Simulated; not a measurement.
# SiTe2: candidate structures

Which of 2 starting structures gives the lowest energy for SiTe2? Each is relaxed alike.

Program: an electronic-structure code. Level of theory: DFT PBE, scalar-relativistic, plane waves, PAW. These are calculated values, not measurements.

1 further run of the same task is left out (it didn't finish).

### 1 The system as given

Symmetry: P4_2/mnm, No. 136, tetragonal system. Conventional cell: a = 6.987 Å, b = 6.987 Å, c = 4.501 Å, α = 90.00°, β = 90.00°, γ = 90.00°. Si (site symmetry mmm) has 6 Te at 2.96 to 3.02 Å as nearest neighbours. Around Te (site symmetry m2m) lie 3 Si at 2.96 to 3.02 Å.

Coordinates:

```
CELL_PARAMETERS angstrom
6.98729 0.00000 0.00000
0.00000 6.98729 0.00000
0.00000 0.00000 4.50052
ATOMIC_POSITIONS crystal
Si 0.00000 0.00000 0.00000
Si 0.50000 0.50000 0.50000
Te 0.30600 0.30600 0.00000
Te 0.19400 0.80600 0.50000
Te 0.69400 0.69400 0.00000
Te 0.80600 0.19400 0.50000
```

This is candidate A: rutile type (P4_2/mnm, No. 136).

### 2 Quick check of gap, pressure and forces (candidate A)

Input file input.yaml:

```yaml
crystal:
  lattice:
    - [6.9872919229, 0.0, 0.0]
    - [0.0, 6.9872919229, 0.0]
    - [0.0, 0.0, 4.500521724]
  atoms:
    - { symbol: Si, position: [0.0, 0.0, 0.0] }
    - { symbol: Si, position: [0.5, 0.5, 0.5] }
    - { symbol: Te, position: [0.306, 0.306, 0.0] }
    - { symbol: Te, position: [0.194, 0.806, 0.5] }
    - { symbol: Te, position: [0.694, 0.694, 0.0] }
    - { symbol: Te, position: [0.806, 0.194, 0.5] }
basis:
  ecutwfc: 420
kpoints:
  mp_grid: { grid: [4, 4, 4] }
hamiltonian:
  xc: pbe
scf:
  occupations: { method: gaussian, width: 0.1 }
  lower_state_search: "off"
output:
  forces: true
  stress: true
  eigenvalues: true
```

Run with:

```console
dft run input.yaml --threads 1 --pin off --max-ram 2560MiB --backend cpu --events-out ev --progress --plain --runs-dir out
```

Standard output, shortened:

```text
Warning: RAYON_NUM_THREADS=1 ignored (pool sized by the plan → 1); use --threads N
[...]
Pseudopotentials: kind: paw
Pseudopotential: Si, paw, valence charge 4, recommended cutoff 420 eV (normal), Si.paw
Pseudopotential: Te, paw, valence charge 16, recommended cutoff 420 eV (normal), Te.paw
Functional definition: PBE
[...]
Crystal: 6 atoms, lattice volume = 219.726 Å³
Basis set: ecut = 420 eV, 4291 PW (Γ), exchange–correlation on 96×96×64 points (8 copies of the dense FFT grid, shifted against one another)
Bands: 44, of which v1, the nominal top of the filled ones, is band 36 counted from 1 (35 counted from 0)
Symmetry: 16 space group operations
Space group: P42/mnm (ITA 136), of the structure as read, at distance tolerance 6.0e-5 Å
[...]
SCF converged after 6 iterations
Free energy (F): -29188.656518 eV
[...]
E sigma→0 (E₀):  -29188.642120 eV
Entropy (-TS):   -0.028796 eV (-4.799 meV/atom)
Fermi energy:    4.982327 eV
[...]
--- Forces (eV/Å), atoms counted from 1 ---
  atom   1  Si    -0.00000000    -0.00000000     0.00000000
  atom   2  Si    -0.00000000     0.00000000     0.00000000
  atom   3  Te     0.12868577     0.12868577     0.00000000
  atom   4  Te    -0.12868577     0.12868577     0.00000000
  atom   5  Te    -0.12868577    -0.12868577     0.00000000
  atom   6  Te     0.12868577    -0.12868577     0.00000000
[...]
--- Stress (GPa, compression-positive) ---
       -6.372537       0.000000       0.000000
        0.000000      -6.372537       0.000000
        0.000000       0.000000      -7.263728
  P = ⅓ Tr σ = -6.6696 GPa (-66.696 kbar)
--- Band table (eV; the first three rows and the last of 18) ---
[...]
```

Wall time 10 s (1 thread of Arm Neoverse V1, shared host); peak memory 0.46 GiB.

The probe gives pressure -6.7 GPa, largest force 0.18 eV/Å, gap on this mesh none (metal). Stress or forces are large, so a loose relaxation on a coarse mesh comes first.

### 3 A loose first relaxation (candidate A)

input.yaml: that of step 2 with these lines changed.

```diff
@@ -25 +25,6 @@
   eigenvalues: true
+relax:
+  adjacent_minimum: "off"
+  f_tol: 0.04
+  max_steps: 70
+  cell: { stress_tol: 0.4 }
```

Run with:

```console
dft run input.yaml --threads 1 --pin off --max-ram 2560MiB --backend cpu --events-out ev --progress --plain --runs-dir out
```

Standard output:

```text
Warning: RAYON_NUM_THREADS=1 ignored (pool sized by the plan → 1); use --threads N
Engine: dft, aarch64-unknown-linux-gnu
Pseudopotentials: kind: paw
Pseudopotential: Si, paw, valence charge 4, recommended cutoff 420 eV (normal), Si.paw
Pseudopotential: Te, paw, valence charge 16, recommended cutoff 420 eV (normal), Te.paw
Functional definition: PBE
  parameter kappa = 0.804
  parameter beta = 0.06672455060314922
  exchange = pbe_x(kappa = kappa, mu = beta*pi^2/3)
  correlation = pbe_c(beta = beta)
Crystal: 6 atoms, lattice volume = 219.726 Å³
Basis set: ecut = 420 eV, 4291 PW (Γ), exchange–correlation on 96×96×64 points (8 copies of the dense FFT grid, shifted against one another)
Bands: 44, of which v1, the nominal top of the filled ones, is band 36 counted from 1 (35 counted from 0)
Symmetry: 16 space group operations
Space group: P42/mnm (ITA 136), of the structure as read, at distance tolerance 6.0e-5 Å
k-points: 18 of 64
Non-local potential: Si, projectors of the file, l = 0: 2, l = 1: 2, l = 2: 2
Non-local potential: Te, projectors of the file, l = 0: 2, l = 1: 2, l = 2: 2, l = 3: 2
PAW form: soft (Blöchl's): semilocal exchange-correlation on the pseudo side does not see the compensation charge
PAW one-centre angular grid: Si, 110 points (default); XC on 64 Gauss nodes
PAW one-centre angular grid: Te, 590 points (default); XC on 64 Gauss nodes
Initial density: superposition of atomic densities (neutral atoms: chi_scale 0, normalization atom), corrected by the library's trained network
Initial wavefunctions: pseudopotential atomic-orbital guess
Functional: x = pbe(κ = 0.804, μ = 0.2195149727645171), c = pbe(β = 0.06672455060314922)
SCF iter   1: F=—  HF=-29188.656774 eV  |F-HF|=—  |Δ(HF+E_count)|=         —  Δρ=1.47e-3  dr2=5.02e-3  ethr=1.77e-3  ⟨swp⟩=8.1  Hψ=3221  notcnv=0  defer=4
preconditioner: auto → LDOS  [metal: Δε(μ)=0.070 eV  Ē_g=7.060 eV  σ=0.100 eV  W_gap=0.34  n_scr=38 (ndim 8)  ℏωp=14.2 eV  f_vac=0.046  D(μ)=5.71/eV (n_scr^D=38)  β→1.0]
SCF iter   2: F=—  HF=-29188.656699 eV  |F-HF|=—  |Δ(HF+E_count)|=   7.54e-5  Δρ=5.75e-4  dr2=9.58e-4  ethr=6.98e-6  ⟨swp⟩=2.7  Hψ=1611  notcnv=0  defer=4
SCF iter   3: F=—  HF=-29188.656385 eV  |F-HF|=—  |Δ(HF+E_count)|=   3.14e-4  Δρ=2.01e-4  dr2=7.14e-5  ethr=1.33e-6  ⟨swp⟩=2.0  Hψ=1405  notcnv=0  defer=4
SCF iter   4: F=—  HF=-29188.656515 eV  |F-HF|=—  |Δ(HF+E_count)|=   1.30e-4  Δρ=4.84e-5  dr2=5.07e-6  ethr=9.92e-8  ⟨swp⟩=2.0  Hψ=1408  notcnv=0  defer=4
SCF iter   5: F=—  HF=-29188.656519 eV  |F-HF|=—  |Δ(HF+E_count)|=   3.55e-6  Δρ=2.55e-5  dr2=1.37e-6  ethr=7.05e-9  ⟨swp⟩=2.0  Hψ=1409  notcnv=0  defer=4
SCF iter   6: F=-29188.656518 eV  HF=-29188.656518 eV  |F-HF|=2.04e-8  |Δ(HF+E_count)|=   3.34e-7  Δρ=4.91e-6  dr2=6.03e-8  ethr=1.39e-10  ⟨swp⟩=9.1  Hψ=3994  notcnv=0
SCF 1 converged in 6 iterations: F = -29188.656518 eV  dr2 = 6.03e-8
relax step   1: F+E_penalty+E_count = -29188.65651819 eV  Δ(F+E_penalty+E_count) = +0.000e0 eV  max|allowed force component| = 1.287e-1 eV/Å  Δτ_max = 0.0000 Å  P = -6.670 GPa  Ω = 219.726 Å³  (6 SCF iters, dr2 threshold 1.00e-7 eV, accepted)
Crystal: 6 atoms, lattice volume = 189.167 Å³
Basis set: ecut = 420 eV, 3671 PW (Γ), exchange–correlation on 96×96×64 points (8 copies of the dense FFT grid, shifted against one another)
Initial density: handed on by an earlier stage of this run
Initial wavefunctions: those handed on with the density
iter 1 solved again at ethr=8.21e-5 eV; its pass at ethr=3.10e-3 eV (dr2=5.91e-2 eV) is discarded
SCF iter   1: F=—  HF=-29189.713438 eV  |F-HF|=—  |Δ(HF+E_count)|=         —  Δρ=3.73e-3  dr2=6.01e-2  ethr=8.21e-5  ⟨swp⟩=1.2  Hψ=4529  notcnv=0
preconditioner: auto → Resta (q_TF=auto, 2.323 Å⁻¹)  ε∞=4.9  [insulator: Δε(μ)=0.132 eV  Ē_g=7.689 eV  σ=0.100 eV  W_gap=0.56  n_scr=38 (ndim 8)  ℏωp=15.3 eV  f_vac=0.006  D(μ)=3.95/eV (n_scr^D=22)  ε∞_Penn≈4.9]
SCF iter   2: F=—  HF=-29189.703040 eV  |F-HF|=—  |Δ(HF+E_count)|=   1.04e-2  Δρ=2.13e-3  dr2=1.81e-2  ethr=8.21e-5  ⟨swp⟩=1.0  Hψ=792  notcnv=0
SCF iter   3: F=—  HF=-29189.699645 eV  |F-HF|=—  |Δ(HF+E_count)|=   3.39e-3  Δρ=3.78e-4  dr2=3.93e-4  ethr=2.52e-5  ⟨swp⟩=2.0  Hψ=966  notcnv=0
SCF iter   4: F=—  HF=-29189.699900 eV  |F-HF|=—  |Δ(HF+E_count)|=   2.55e-4  Δρ=1.19e-4  dr2=3.39e-5  ethr=5.45e-7  ⟨swp⟩=2.0  Hψ=1086  notcnv=0
SCF iter   5: F=—  HF=-29189.699914 eV  |F-HF|=—  |Δ(HF+E_count)|=   1.41e-5  Δρ=3.43e-5  dr2=2.47e-6  ethr=4.71e-8  ⟨swp⟩=2.0  Hψ=1445  notcnv=0
SCF iter   6: F=-29189.699918 eV  HF=-29189.699918 eV  |F-HF|=8.06e-8  |Δ(HF+E_count)|=   3.63e-6  Δρ=6.87e-6  dr2=9.46e-8  ethr=8.33e-10  ⟨swp⟩=8.1  Hψ=3397  notcnv=0
SCF 2 converged in 6 iterations: F = -29189.699918 eV  dr2 = 9.46e-8
relax step   2: F+E_penalty+E_count = -29189.69991818 eV  Δ(F+E_penalty+E_count) = -1.043e0 eV  max|allowed force component| = 3.345e-2 eV/Å  Δτ_max = 0.0053 Å  P = -3.657 GPa  Ω = 189.167 Å³  energy of the carried Pulay correction = +3.346e-3 eV  (6 SCF iters, dr2 threshold 6.00e-7 eV, accepted)
Crystal: 6 atoms, lattice volume = 165.508 Å³
Basis set: ecut = 420 eV, 3249 PW (Γ), exchange–correlation on 96×96×64 points (8 copies of the dense FFT grid, shifted against one another)
iter 1 solved again at ethr=1.04e-4 eV; its pass at ethr=3.10e-3 eV (dr2=7.46e-2 eV) is discarded
SCF iter   1: F=—  HF=-29189.915680 eV  |F-HF|=—  |Δ(HF+E_count)|=         —  Δρ=4.87e-3  dr2=7.74e-2  ethr=1.04e-4  ⟨swp⟩=1.3  Hψ=4192  notcnv=0
preconditioner: auto → Kerker (q_TF=auto, 2.375 Å⁻¹)  [metal: Δε(μ)=0.039 eV  Ē_g=8.283 eV  σ=0.100 eV  W_gap=0.21  n_scr=38 (ndim 8)  ℏωp=16.3 eV  f_vac=0.000  D(μ)=4.48/eV (n_scr^D=38)]
SCF iter   2: F=—  HF=-29189.901264 eV  |F-HF|=—  |Δ(HF+E_count)|=   1.44e-2  Δρ=2.82e-3  dr2=2.51e-2  ethr=1.04e-4  ⟨swp⟩=1.1  Hψ=793  notcnv=0
SCF iter   3: F=—  HF=-29189.895817 eV  |F-HF|=—  |Δ(HF+E_count)|=   5.45e-3  Δρ=6.76e-4  dr2=1.19e-3  ethr=3.48e-5  ⟨swp⟩=2.0  Hψ=970  notcnv=0
SCF iter   4: F=—  HF=-29189.895905 eV  |F-HF|=—  |Δ(HF+E_count)|=   8.80e-5  Δρ=2.06e-4  dr2=1.39e-4  ethr=1.65e-6  ⟨swp⟩=2.6  Hψ=1082  notcnv=0
SCF iter   5: F=—  HF=-29189.895957 eV  |F-HF|=—  |Δ(HF+E_count)|=   5.16e-5  Δρ=7.47e-5  dr2=1.60e-5  ethr=1.93e-7  ⟨swp⟩=3.0  Hψ=1530  notcnv=0
SCF iter   6: F=—  HF=-29189.895968 eV  |F-HF|=—  |Δ(HF+E_count)|=   1.05e-5  Δρ=2.58e-5  dr2=1.60e-6  ethr=2.23e-8  ⟨swp⟩=2.0  Hψ=1069  notcnv=0
SCF iter   7: F=-29189.895969 eV  HF=-29189.895969 eV  |F-HF|=4.20e-8  |Δ(HF+E_count)|=   1.08e-6  Δρ=7.23e-6  dr2=2.00e-7  ethr=8.33e-10  ⟨swp⟩=7.4  Hψ=3344  notcnv=0
SCF 3 converged in 7 iterations: F = -29189.895969 eV  dr2 = 2.00e-7
relax step   3: F+E_penalty+E_count = -29189.89596870 eV  Δ(F+E_penalty+E_count) = -1.961e-1 eV  max|allowed force component| = 2.729e-2 eV/Å  Δτ_max = 0.0638 Å  P = +1.816 GPa  Ω = 165.508 Å³  energy of the carried Pulay correction = +6.302e-3 eV  (7 SCF iters, dr2 threshold 6.00e-7 eV, accepted)
Crystal: 6 atoms, lattice volume = 171.987 Å³
Basis set: ecut = 420 eV, 3369 PW (Γ), exchange–correlation on 96×96×64 points (8 copies of the dense FFT grid, shifted against one another)
iter 1 solved again at ethr=1.08e-5 eV; its pass at ethr=3.10e-3 eV (dr2=7.76e-3 eV) is discarded
SCF iter   1: F=—  HF=-29189.930277 eV  |F-HF|=—  |Δ(HF+E_count)|=         —  Δρ=1.50e-3  dr2=8.29e-3  ethr=1.08e-5  ⟨swp⟩=2.1  Hψ=3951  notcnv=0
preconditioner: auto → Kerker (q_TF=auto, 2.360 Å⁻¹)  [metal: Δε(μ)=0.038 eV  Ē_g=8.129 eV  σ=0.100 eV  W_gap=0.21  n_scr=38 (ndim 8)  ℏωp=16.0 eV  f_vac=0.000  D(μ)=5.17/eV (n_scr^D=38)]
SCF iter   2: F=—  HF=-29189.928750 eV  |F-HF|=—  |Δ(HF+E_count)|=   1.53e-3  Δρ=8.47e-4  dr2=2.49e-3  ethr=1.08e-5  ⟨swp⟩=1.1  Hψ=793  notcnv=0
SCF iter   3: F=—  HF=-29189.928233 eV  |F-HF|=—  |Δ(HF+E_count)|=   5.17e-4  Δρ=2.11e-4  dr2=1.34e-4  ethr=3.46e-6  ⟨swp⟩=2.0  Hψ=953  notcnv=0
SCF iter   4: F=—  HF=-29189.928291 eV  |F-HF|=—  |Δ(HF+E_count)|=   5.78e-5  Δρ=6.33e-5  dr2=1.31e-5  ethr=1.86e-7  ⟨swp⟩=2.1  Hψ=1043  notcnv=0
SCF iter   5: F=—  HF=-29189.928296 eV  |F-HF|=—  |Δ(HF+E_count)|=   4.85e-6  Δρ=2.14e-5  dr2=1.32e-6  ethr=1.81e-8  ⟨swp⟩=2.0  Hψ=1085  notcnv=0
SCF iter   6: F=-29189.928297 eV  HF=-29189.928297 eV  |F-HF|=8.27e-8  |Δ(HF+E_count)|=   1.10e-6  Δρ=6.16e-6  dr2=1.23e-7  ethr=8.33e-10  ⟨swp⟩=7.2  Hψ=3275  notcnv=0
SCF 4 converged in 6 iterations: F = -29189.928297 eV  dr2 = 1.23e-7
relax step   4: F+E_penalty+E_count = -29189.92829694 eV  Δ(F+E_penalty+E_count) = -3.233e-2 eV  max|allowed force component| = 2.844e-3 eV/Å  Δτ_max = 0.0123 Å  P = -0.124 GPa  Ω = 171.987 Å³  energy of the carried Pulay correction = +5.457e-3 eV  (6 SCF iters, dr2 threshold 6.00e-7 eV, accepted)
Basis set: ecut = 420 eV, 3369 PW (Γ), exchange–correlation on 90×90×60 points (8 copies of the dense FFT grid, shifted against one another)
Initial wavefunctions: pseudopotential atomic-orbital guess (no wavefunctions were taken with the density)
iter 1 solved again at ethr=4.36e-7 eV; its pass at ethr=3.10e-3 eV (dr2=3.14e-4 eV) is discarded
SCF iter   1: F=—  HF=-29189.924528 eV  |F-HF|=—  |Δ(HF+E_count)|=         —  Δρ=1.35e-4  dr2=4.27e-6  ethr=4.36e-7  ⟨swp⟩=3.1  Hψ=5253  notcnv=0
preconditioner: auto → Kerker (q_TF=auto, 2.360 Å⁻¹)  [metal: Δε(μ)=0.035 eV  Ē_g=8.123 eV  σ=0.100 eV  W_gap=0.19  n_scr=38 (ndim 8)  ℏωp=16.0 eV  f_vac=0.000  D(μ)=4.93/eV (n_scr^D=38)]
SCF iter   2: F=—  HF=-29189.924540 eV  |F-HF|=—  |Δ(HF+E_count)|=   1.23e-5  Δρ=6.91e-5  dr2=1.24e-6  ethr=5.93e-9  ⟨swp⟩=2.0  Hψ=1442  notcnv=0
SCF iter   3: F=—  HF=-29189.924544 eV  |F-HF|=—  |Δ(HF+E_count)|=   3.27e-6  Δρ=1.48e-5  dr2=1.44e-7  ethr=1.73e-9  ⟨swp⟩=2.0  Hψ=1443  notcnv=0
SCF iter   4: F=—  HF=-29189.924544 eV  |F-HF|=—  |Δ(HF+E_count)|=   1.20e-7  Δρ=1.81e-6  dr2=1.42e-8  ethr=2.00e-10  ⟨swp⟩=2.0  Hψ=1086  notcnv=0
SCF iter   5: F=-29189.924544 eV  HF=-29189.924544 eV  |F-HF|=4.15e-10  |Δ(HF+E_count)|=   2.94e-9  Δρ=7.33e-7  dr2=2.55e-9  ethr=5.33e-12  ⟨swp⟩=6.9  Hψ=3123  notcnv=0
SCF 5 converged in 5 iterations: F = -29189.924544 eV  dr2 = 2.55e-9
relax step   5: F+E_penalty+E_count = -29189.92454385 eV  Δ(F+E_penalty+E_count) = +3.753e-3 eV  max|allowed force component| = 2.872e-3 eV/Å  Δτ_max = 0.0000 Å  P = -0.138 GPa  Ω = 171.987 Å³  stress off target by 2.38e-1 GPa  SCF on the basis re-selected at this cell (its energy is not comparable with the rows above)  (5 SCF iters)
basis re-selected at this cell: Δ(F+E_penalty+E_count) = +3.753e-3 eV, ΔP = -0.014 GPa vs the last step (what re-selecting the basis moved, of the pressure what is left beyond the Pulay correction that the steps carried, after the strain that the cell walked since its last selection, with what the two solves' SCF thresholds leave and, on support functions, any second-order correction that the steps lacked; it is no measure of the basis error at this ecutwfc). The dense FFT grid was sized anew with the basis: this SCF ran on 45×45×30 points, the steps before it on 48×48×32, so part of this shift can come from that change (see relax.cell in the input reference). This SCF's stress stands 2.38e-1 GPa from its target on what of the cell is left free (relax.cell.stress_tol is 4.00e-1 GPa) and its largest allowed force component is 2.87e-3 eV/Å (relax.f_tol is 4.00e-2 eV/Å): within both
SCF converged after 5 iterations
Free energy (F): -29189.924544 eV
Harris-Foulkes:  -29189.924544 eV  (|F-HF|=4.15e-10)
Internal energy: -29189.899893 eV  (E = F + TS)
E sigma→0 (E₀):  -29189.912218 eV
Entropy (-TS):   -0.024651 eV (-4.108 meV/atom)
Fermi energy:    8.133924 eV
--- Per-component energies (eV) ---
  E_band       = -1047.926436
  E_kinetic    = 799.963379
  E_local      = -5311.601327  (includes V_loc(G=0)·N_el)
  E_nonlocal   = -1190.960170
  E_hartree    = 3343.539881
  E_xc         = -605.972796
  E_vxc        = -507.987385  (∫ρ·V_xc dr)
  E_paw        = -19673.991935  (= ΣΔE_a)
  E_vpaw       = -1524.421255  (= ΣTr[D̂ρ^β])
  E_aug_tail   = -0.000773  (compensation charges beyond the density's cutoff)
  E_ewald      = -6550.876152
  E_smearing   = -0.024651  (= −TS)
  E_closure    = -0.000000  (closes the sum)
  Σ components = -29189.924544   (vs F -29189.924544, Δ=0.00e0)
--- Forces (eV/Å), atoms counted from 1 ---
  atom   1  Si    -0.00000000    -0.00000000     0.00000000
  atom   2  Si    -0.00000000    -0.00000000     0.00000000
  atom   3  Te    -0.00287155    -0.00287155     0.00000000
  atom   4  Te     0.00287155    -0.00287155     0.00000000
  atom   5  Te     0.00287155     0.00287155     0.00000000
  atom   6  Te    -0.00287155     0.00287155     0.00000000
  max |Σ_I F_I| component: 2.60e-18 eV/Å
--- Stress (GPa, compression-positive) ---
       -0.237967       0.000000       0.000000
        0.000000      -0.237967       0.000000
        0.000000       0.000000       0.062046
  P = ⅓ Tr σ = -0.1380 GPa (-1.380 kbar)
--- Band table (eV; the first three rows and the last of 18) ---
  k-point 0: bands = ["-28.6153", "-28.6143", "-28.6140", "-28.6086", "-28.6086", "-28.6085", "-28.6085", "-28.6070", "-28.5274", "-28.5259", "-28.5259", "-28.5210", "-28.5088", "-28.5057", "-28.5057", "-28.5026", "-28.4906", "-28.4899", "-28.4883", "-28.4883", "-4.9920", "-2.8340", "-2.8340", "-2.7835", "-0.1225", "3.8149", "3.8149", "4.0595", "4.4407", "4.5278", "6.3083", "6.6299", "7.2633", "7.2633", "8.3442", "8.3442", "8.4132", "9.1287", "9.9533", "9.9533", "10.9300", "12.7488", "13.0046", "13.0300"]
  k-point 1: bands = ["-28.6143", "-28.6143", "-28.6126", "-28.6089", "-28.6089", "-28.6084", "-28.6076", "-28.6076", "-28.5264", "-28.5259", "-28.5259", "-28.5219", "-28.5082", "-28.5061", "-28.5061", "-28.5038", "-28.4898", "-28.4894", "-28.4877", "-28.4877", "-4.5350", "-2.6046", "-2.6046", "-2.5762", "-0.5472", "2.4684", "3.9306", "4.1831", "4.1831", "4.9403", "5.0080", "5.1750", "5.1750", "7.8075", "7.8075", "8.1677", "8.2015", "10.0295", "11.2791", "11.5338", "11.5338", "11.6427", "13.6017", "13.6017"]
  k-point 2: bands = ["-28.6136", "-28.6136", "-28.6107", "-28.6107", "-28.6092", "-28.6092", "-28.6067", "-28.6067", "-28.5258", "-28.5258", "-28.5242", "-28.5242", "-28.5065", "-28.5065", "-28.5063", "-28.5063", "-28.4890", "-28.4890", "-28.4871", "-28.4871", "-3.3344", "-3.3344", "-2.3333", "-2.3333", "0.1123", "0.1123", "3.7584", "3.7584", "4.4544", "4.4544", "5.1499", "5.1499", "6.3480", "6.3480", "6.6223", "6.6223", "8.2579", "8.2579", "12.8396", "12.8396", "12.8661", "12.8661", "13.8727", "13.8727"]
  k-point 17: bands = ["-28.6141", "-28.6141", "-28.6103", "-28.6103", "-28.6093", "-28.6093", "-28.6066", "-28.6066", "-28.5256", "-28.5256", "-28.5249", "-28.5249", "-28.5065", "-28.5065", "-28.5055", "-28.5055", "-28.4887", "-28.4887", "-28.4875", "-28.4875", "-3.1461", "-3.1461", "-2.4426", "-2.4426", "-0.2607", "-0.2607", "3.1792", "3.1792", "5.1691", "5.1691", "5.2861", "5.2861", "7.2310", "7.2310", "7.5903", "7.5903", "8.0325", "8.0325", "11.4620", "11.4620", "12.7048", "12.7048", "13.1105", "13.1105"]
--- Relaxed structure (4 steps of the walk, 4 accepted, 1 SCFs on fresh bases) ---
  F+E_penalty+E_count = -29189.92454385 eV   max|allowed force component| = 2.872e-3 eV/Å   (the final SCF, on the basis selected at the relaxed cell)
  cell:  # Å, volume = 171.9872 Å³
    - [6.477330627279022, -8.92036213459588e-34, 0.0]
    - [-8.92036213459588e-34, 6.477330627279022, 0.0]
    - [0.0, 0.0, 4.099244951791519]
  atoms:
    - { symbol: Si, position: [1.6551223708396027e-19, 3.7240253343891226e-19, 0.0] }
    - { symbol: Si, position: [0.5, 0.5, 0.5] }
    - { symbol: Te, position: [0.30131721822815316, 0.30131721822815316, 0.0] }
    - { symbol: Te, position: [0.19868278177184684, 0.8013172182281534, 0.5] }
    - { symbol: Te, position: [0.6986827817718468, 0.6986827817718468, 0.0] }
    - { symbol: Te, position: [0.8013172182281534, 0.19868278177184684, 0.5] }
```

It took 52 s on 1 thread of Arm Neoverse V1, shared host; peak memory 0.48 GiB.

The steps of the relaxation:

| step | E - E(step 1) (eV/cell) | largest force component (eV/Å) | pressure (GPa) | volume (Å³) |
| --- | --- | --- | --- | --- |
| 1 | 0.0000 | 0.1287 | -6.67 | 219.73 |
| 2 | -1.0434 | 0.0334 | -3.66 | 189.17 |
| 3 | -1.2395 | 0.0273 | 1.82 | 165.51 |
| 4 | -1.2718 | 0.0028 | -0.12 | 171.99 |
| 5 | -1.2680 | 0.0029 | -0.14 | 171.99 |

Step 1 is the start. Step 5 repeats the geometry before it on a plane-wave basis chosen anew for that cell, so its energy need not be comparable with the rows above.

|  | before | after | change |
| --- | --- | --- | --- |
| a (Å) | 6.987 | 6.477 | -7.3 % |
| b (Å) | 6.987 | 6.477 | -7.3 % |
| c (Å) | 4.501 | 4.099 | -8.9 % |
| volume (Å³/atom) | 36.62 | 28.66 | -21.7 % |
| shortest distance (Å) | 2.956 | 2.741 | -7.3 % |
| space group (0.01 Å) | P4_2/mnm | P4_2/mnm | same |

Forces and stress were held to the start's 16 operations: a distortion of lower symmetry was not tested.

[end of part 1 of 4]
